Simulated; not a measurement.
# Zr2S4N: the cost of one run

Program: an electronic-structure code. Level of theory: DFT PBE+D3(BJ), scalar-relativistic, plane waves, PAW. These are calculated values, not measurements.

2 further runs of the same task are left out: 2 set aside as unsound or not needed.

### 1 Starting point

It takes space group P3m1 (No. 156, trigonal). The conventional cell has a = 7.298 Å, b = 7.298 Å, c = 21.717 Å, α = 90.00°, β = 90.00°, γ = 120.00°. Zr (site symmetry 3m) is surrounded by 6 S at 2.56 Å. Zr (site symmetry m) is surrounded by 6 S at 2.56 Å. S (site symmetry m) has 3 Zr at 2.56 Å in its first shell of neighbours. S (site symmetry 3m) is surrounded by 3 Zr at 2.56 Å. Around N (site symmetry 3m) lie 1 N at 1.10 Å.

Coordinates:

```cif
data_structure
_symmetry_space_group_name_H-M 'P3m1'
_symmetry_Int_Tables_number 156
_cell_length_a 7.2985
_cell_length_b 7.2985
_cell_length_c 21.7173
_cell_angle_alpha 90.000
_cell_angle_beta 90.000
_cell_angle_gamma 120.000
_cell_volume 1001.85
loop_
_atom_site_label
_atom_site_type_symbol
_atom_site_symmetry_multiplicity
_atom_site_Wyckoff_symbol
_atom_site_fract_x
_atom_site_fract_y
_atom_site_fract_z
_atom_site_occupancy
Zr1 Zr 1 a 0.00000 0.00000 0.25135 1
Zr2 Zr 3 d 0.00000 0.50000 0.25135 1
S1 S 3 d 0.16667 0.33333 0.31852 1
S2 S 1 c 0.66667 0.33333 0.31852 1
S3 S 3 d 0.33333 0.16667 0.18418 1
S4 S 1 b 0.33333 0.66667 0.18418 1
N1 N 1 b 0.33333 0.66667 0.48889 1
N2 N 1 b 0.33333 0.66667 0.53954 1
```


### 2 Setting up the map

Atoms count from 1 in the order of the input.

N2 is moved over the surface cell at a fixed height above a rigid substrate; the origin of the map has the adsorbate above S5; the height is held at 3.70 Å.

- position of N13 along the first surface vector, from above S5: 6 values from 0.000 to 0.833, periodic
- position of N13 along the second surface vector, from above S5: 6 values from 0.000 to 0.833, periodic

Nothing else is relaxed. Points are written as (first, second).

The two vectors of the plane (Å): (3.649, 0.000, 0.000); (-1.825, 3.160, 0.000).

### 3 The run at (0/6, 0/6) of the map's two axes

The cell repeats along c, and a dipole correction in the vacuum removes the field between the copies.

Contents of input.yaml:

```yaml
crystal:
  lattice:
    - [7.2984893153, 0.0, 0.0]
    - [-3.6492446576, 6.3206771563, 0.0]
    - [0.0, 0.0, 21.717307082]
  atoms:
    - { symbol: Zr, position: [0.0, 0.0, 0.2513503871] }
    - { symbol: Zr, position: [0.0, 0.5, 0.2513503871] }
    - { symbol: Zr, position: [0.5, 0.0, 0.2513503871] }
    - { symbol: Zr, position: [0.5, 0.5, 0.2513503871] }
    - { symbol: S, position: [0.1666666667, 0.3333333333, 0.3185158757] }
    - { symbol: S, position: [0.1666666667, 0.8333333333, 0.3185158757] }
    - { symbol: S, position: [0.6666666667, 0.3333333333, 0.3185158757] }
    - { symbol: S, position: [0.6666666667, 0.8333333333, 0.3185158757] }
    - { symbol: S, position: [0.3333333333, 0.1666666667, 0.1841848985] }
    - { symbol: S, position: [0.3333333333, 0.6666666667, 0.1841848985] }
    - { symbol: S, position: [0.8333333333, 0.1666666667, 0.1841848985] }
    - { symbol: S, position: [0.8333333333, 0.6666666667, 0.1841848985] }
    - { symbol: "N", position: [0.1666666667, 0.3333333333, 0.4888869067] }
    - { symbol: "N", position: [0.1666666667, 0.3333333333, 0.5395377538] }
basis:
  ecutwfc: 420
kpoints:
  mp_grid: { grid: [6, 6, 1] }
hamiltonian:
  xc: pbe
  pseudopotentials: { kind: paw, paw: { folder: soft_1 } }
  dispersion: d3bj
scf:
  occupations: { method: gaussian, width: 0.05 }
output:
  forces: true
  eigenvalues: true
efield:
  axis: 3
  dipole_correction: true
  ramp_width: 0.04
```

The run is started by

```bash
> dft run input.yaml --threads 1 --pin off --max-ram 3072MiB --backend cpu --events-out ev --progress --plain --runs-dir out
```

**Question.** How long does this run take on 1 thread of AMD EPYC 9R45 (Zen 5), shared host, and how much memory does it need?

About 15 s, with a peak of 1.1 GiB.
